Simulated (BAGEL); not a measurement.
# SeF6 (selenium hexafluoride): HF/STO-3G (density fitting with cc-pvqz-jkfit)

What is the energy change on altering one bond length of SeF6 (selenium hexafluoride) at HF/STO-3G (density fitting with cc-pvqz-jkfit)? 

The calculation is run with BAGEL 1.2.2.

3 further runs of the same task are left out: 2 that didn't finish, 1 set aside as unsound or not needed.

### Step 1. The molecule

SeF6 has 7 atoms, charge 0, and is taken as a singlet. As SMILES, `F[Se](F)(F)(F)(F)F`. The coordinates come from a PBE0-D4/def2-TZVP relaxation.

Bond lengths: F1–Se2 1.689 Å, Se2–F3 1.689 Å, Se2–F4 1.689 Å, Se2–F5 1.689 Å, Se2–F6 1.689 Å, Se2–F7 1.689 Å. Some angles: F1–Se2–F3 90.0°, F1–Se2–F4 90.0°, F1–Se2–F5 90.0°, F1–Se2–F6 180.0°, F1–Se2–F7 90.0°, F3–Se2–F4 90.0°, F3–Se2–F5 180.0°, F3–Se2–F6 90.0°, F3–Se2–F7 90.0°, F4–Se2–F5 90.0°.

### Step 2. A single-point energy at HF/STO-3G (density fitting with cc-pvqz-jkfit)

job.json

```json
{ "bagel": [

{
  "title": "molecule",
  "basis": "sto-3g",
  "df_basis": "cc-pvqz-jkfit",
  "angstrom": true,
  "geometry": [
    { "atom": "F", "xyz": [      -0.496650,      -1.587690,      -0.291300 ] },
    { "atom": "Se", "xyz": [       0.000010,      -0.000010,      -0.000010 ] },
    { "atom": "F", "xyz": [       1.393230,      -0.575520,       0.761570 ] },
    { "atom": "F", "xyz": [      -0.815150,      -0.016350,       1.479020 ] },
    { "atom": "F", "xyz": [      -1.393250,       0.575530,      -0.761490 ] },
    { "atom": "F", "xyz": [       0.496640,       1.587700,       0.291240 ] },
    { "atom": "F", "xyz": [       0.815180,       0.016330,      -1.479030 ] }
  ]
},

{
  "title": "hf"
},

{
  "title": "print",
  "file": "orbitals.molden",
  "orbitals": true
}

]}
```

The run is started by

```console
$ BAGEL_NUM_THREADS=1 BAGEL job.json > job.out
```

What it wrote:

```text
* using 1 threads per process

  ===============================================================
  ===============================================================

  *** Geometry ***

  { "atom" : "F", "xyz" : [     -0.938532,     -3.000299,     -0.550477 ] },
  { "atom" : "Se", "xyz" : [      0.000019,     -0.000019,     -0.000019 ] },
  { "atom" : "F", "xyz" : [      2.632823,     -1.087575,      1.439159 ] },
  { "atom" : "F", "xyz" : [     -1.540410,     -0.030897,      2.794943 ] },
  { "atom" : "F", "xyz" : [     -2.632861,      1.087594,     -1.439008 ] },
  { "atom" : "F", "xyz" : [      0.938514,      3.000318,      0.550364 ] },
  { "atom" : "F", "xyz" : [      1.540467,      0.030859,     -2.794962 ] },

  Number of auxiliary basis functions:      854

  Since a DF basis is specified, we compute 2- and 3-index integrals:
    o Being stored without compression. Storage requirement is 0.016 GB

  Number of basis functions:       48
  Number of electrons      :       88

    * METHOD: MOLECULE                             1.17

  *** RHF ***

  === Nuclear Repulsion ===
   828.7044397819

      * DIIS with orbital gradients will be used.

  === RHF iteration (sto-3g) ===
      0      -2961.10473958          0.01584462           0.24
      1      -2961.33931205          0.00190846           0.23
      2      -2961.34377331          0.00057395           0.23
      3      -2961.34440804          0.00004669           0.23
      4      -2961.34441183          0.00000460           0.23
      5      -2961.34441185          0.00000019           0.23
      6      -2961.34441185          0.00000002           0.23
      7      -2961.34441185          0.00000000           0.23
    * SCF iteration converged.

    * Permanent dipole moment:
           (   -0.000061,     0.000055,     0.000067) a.u.

    * METHOD: HF                                   2.19

    * METHOD: PRINT                                0.01

  ===============================================================
```

It took 3.6 s on 1 thread of Arm Neoverse N1, shared host; peak memory 0.14 GiB.

### Step 3. The distorted shape, same level

calc.json

```json
{ "bagel": [

{
  "title": "molecule",
  "basis": "sto-3g",
  "df_basis": "cc-pvqz-jkfit",
  "angstrom": true,
  "geometry": [
    { "atom": "F", "xyz": [       1.175256,      -2.278336,       0.622473 ] },
    { "atom": "Se", "xyz": [       1.671916,      -0.690656,       0.913763 ] },
    { "atom": "F", "xyz": [       3.065136,      -1.266166,       1.675343 ] },
    { "atom": "F", "xyz": [       0.856756,      -0.706996,       2.392793 ] },
    { "atom": "F", "xyz": [      -1.393250,       0.575530,      -0.761490 ] },
    { "atom": "F", "xyz": [       2.168546,       0.897054,       1.205013 ] },
    { "atom": "F", "xyz": [       2.487086,      -0.674316,      -0.565257 ] }
  ]
},

{ "title": "hf" },

{ "title": "print", "file": "orbitals.molden", "orbitals": true }

]}
```

The run is started by

```console
$ BAGEL_NUM_THREADS=1 BAGEL calc.json > calc.out
```

What it wrote:

```text
* using 1 threads per process

  ===============================================================
  ===============================================================

  *** Geometry ***

  { "atom" : "F", "xyz" : [      2.220912,     -4.305431,      1.176303 ] },
  { "atom" : "Se", "xyz" : [      3.159463,     -1.305151,      1.726762 ] },
  { "atom" : "F", "xyz" : [      5.792268,     -2.392707,      3.165939 ] },
  { "atom" : "F", "xyz" : [      1.619034,     -1.336029,      4.521723 ] },
  { "atom" : "F", "xyz" : [     -2.632861,      1.087594,     -1.439008 ] },
  { "atom" : "F", "xyz" : [      4.097958,      1.695186,      2.277145 ] },
  { "atom" : "F", "xyz" : [      4.699911,     -1.274273,     -1.068181 ] },

  Number of auxiliary basis functions:      854

  Since a DF basis is specified, we compute 2- and 3-index integrals:
    o Being stored without compression. Storage requirement is 0.016 GB

  Number of basis functions:       48
  Number of electrons      :       88

    * METHOD: MOLECULE                             1.18

  *** RHF ***

  === Nuclear Repulsion ===
   741.8715313342

      * DIIS with orbital gradients will be used.

  === RHF iteration (sto-3g) ===
      0      -2960.56042769          0.01706016           0.24
      1      -2956.00216270          0.00731791           0.23
      2      -2960.73253221          0.01119325           0.23
      3      -2960.80022665          0.00668108           0.23
      4      -2960.83049723          0.00382928           0.23
      5      -2960.84381056          0.00169974           0.23
      6      -2960.61850422          0.00372102           0.23
      7      -2960.61960136          0.00360350           0.23
      8      -2960.62192403          0.00337555           0.23
      9      -2960.62651174          0.00286656           0.23
     10      -2960.84329679          0.00160563           0.23
     11      -2960.84322143          0.00159672           0.23
     12      -2960.84324095          0.00158757           0.23
     13      -2960.84325108          0.00158687           0.23
     14      -2960.63379781          0.00303073           0.23
     15      -2960.90296680          0.00486466           0.23
     16      -2960.93500629          0.00508701           0.23
     17      -2960.87766026          0.00416009           0.23
     18      -2960.98780077          0.00397216           0.23
     19      -2961.01096069          0.00229304           0.23
     20      -2961.01185143          0.00219291           0.23
     21      -2961.01064548          0.00234329           0.23
     22      -2961.01278455          0.00206672           0.23
     23      -2961.01825249          0.00099391           0.23
     24      -2961.01977090          0.00022215           0.23
     25      -2961.01988406          0.00015442           0.23
     26      -2961.02034303          0.00016939           0.23
     27      -2960.99456664          0.00434393           0.23
     28      -2961.01979978          0.00038175           0.23
     29      -2961.02063957          0.00078483           0.23
     30      -2961.02070201          0.00086550           0.23
     31      -2961.02169773          0.00104261           0.23
     32      -2960.95473880          0.00657978           0.23
     33      -2961.01117922          0.00303506           0.23
     34      -2961.01125865          0.00307250           0.23
     35      -2960.98161469          0.00534491           0.23
     36      -2961.02428267          0.00080103           0.23
     37      -2961.02515872          0.00016429           0.23
     38      -2961.02529929          0.00014031           0.23
     39      -2961.02553118          0.00019380           0.23
     40      -2961.02496271          0.00087376           0.23
     41      -2961.02400129          0.00120812           0.23
     42      -2961.01249123          0.00310111           0.23
     43      -2960.99635361          0.00450479           0.23
     44      -2960.99834378          0.00436284           0.23
     45      -2961.02620792          0.00027646           0.23
     46      -2961.00633627          0.00371526           0.23
     47      -2961.02625063          0.00013255           0.23
     48      -2961.02630555          0.00011146           0.23
     49      -2961.02645020          0.00014750           0.23
     50      -2961.02458022          0.00118219           0.23
     51      -2961.02587958          0.00072265           0.23
     52      -2961.02646144          0.00036506           0.23
     53      -2961.02662233          0.00016709           0.23
     54      -2961.02659292          0.00021590           0.23
     55      -2961.02666434          0.00000120           0.23
     56      -2961.02666435          0.00000044           0.23
     57      -2961.02666436          0.00000032           0.23
     58      -2961.02666436          0.00000001           0.23
    * SCF iteration converged.

    * Permanent dipole moment:
           (   -0.750195,     0.309919,    -0.409966) a.u.

    * METHOD: HF                                  13.85

    * METHOD: PRINT                                0.01

  ===============================================================
```

Run time: 15 s. Hardware: 1 thread of Arm Neoverse N1, shared host; peak memory 0.14 GiB.

### Step 4. Outcome

At HF/STO-3G (density fitting with cc-pvqz-jkfit):

| quantity | value |
| --- | --- |
| first shape: total energy | -2961.34441 Eh |
| first shape: dipole moment | 0.00 D |
| first shape: HOMO energy | -11.34 eV |
| first shape: LUMO energy | 9.05 eV |
| first shape: HOMO–LUMO gap | 20.38 eV |
| distorted shape: total energy | -2961.02666 Eh |
| distorted shape: dipole moment | 2.31 D |
| distorted shape: HOMO energy | -3.80 eV |
| distorted shape: LUMO energy | 0.46 eV |
| distorted shape: HOMO–LUMO gap | 4.26 eV |
| energy change with the Se2–F5 bond stretched from 1.689 to 3.716 Å | 8.646 eV |

**Reading.** One bond (distorted shape) is far stretched, which a spin-restricted single reference describes badly; a broken-symmetry solution may lie lower. With the Se2–F5 bond stretched from 1.689 to 3.716 Å the energy rises by 8.65 eV (199 kcal/mol). The first shape isn't relaxed at this level, so the change isn't measured from a minimum. A restricted reference can't describe the breaking bond well at this length. The minimal basis adds a large error of its own.
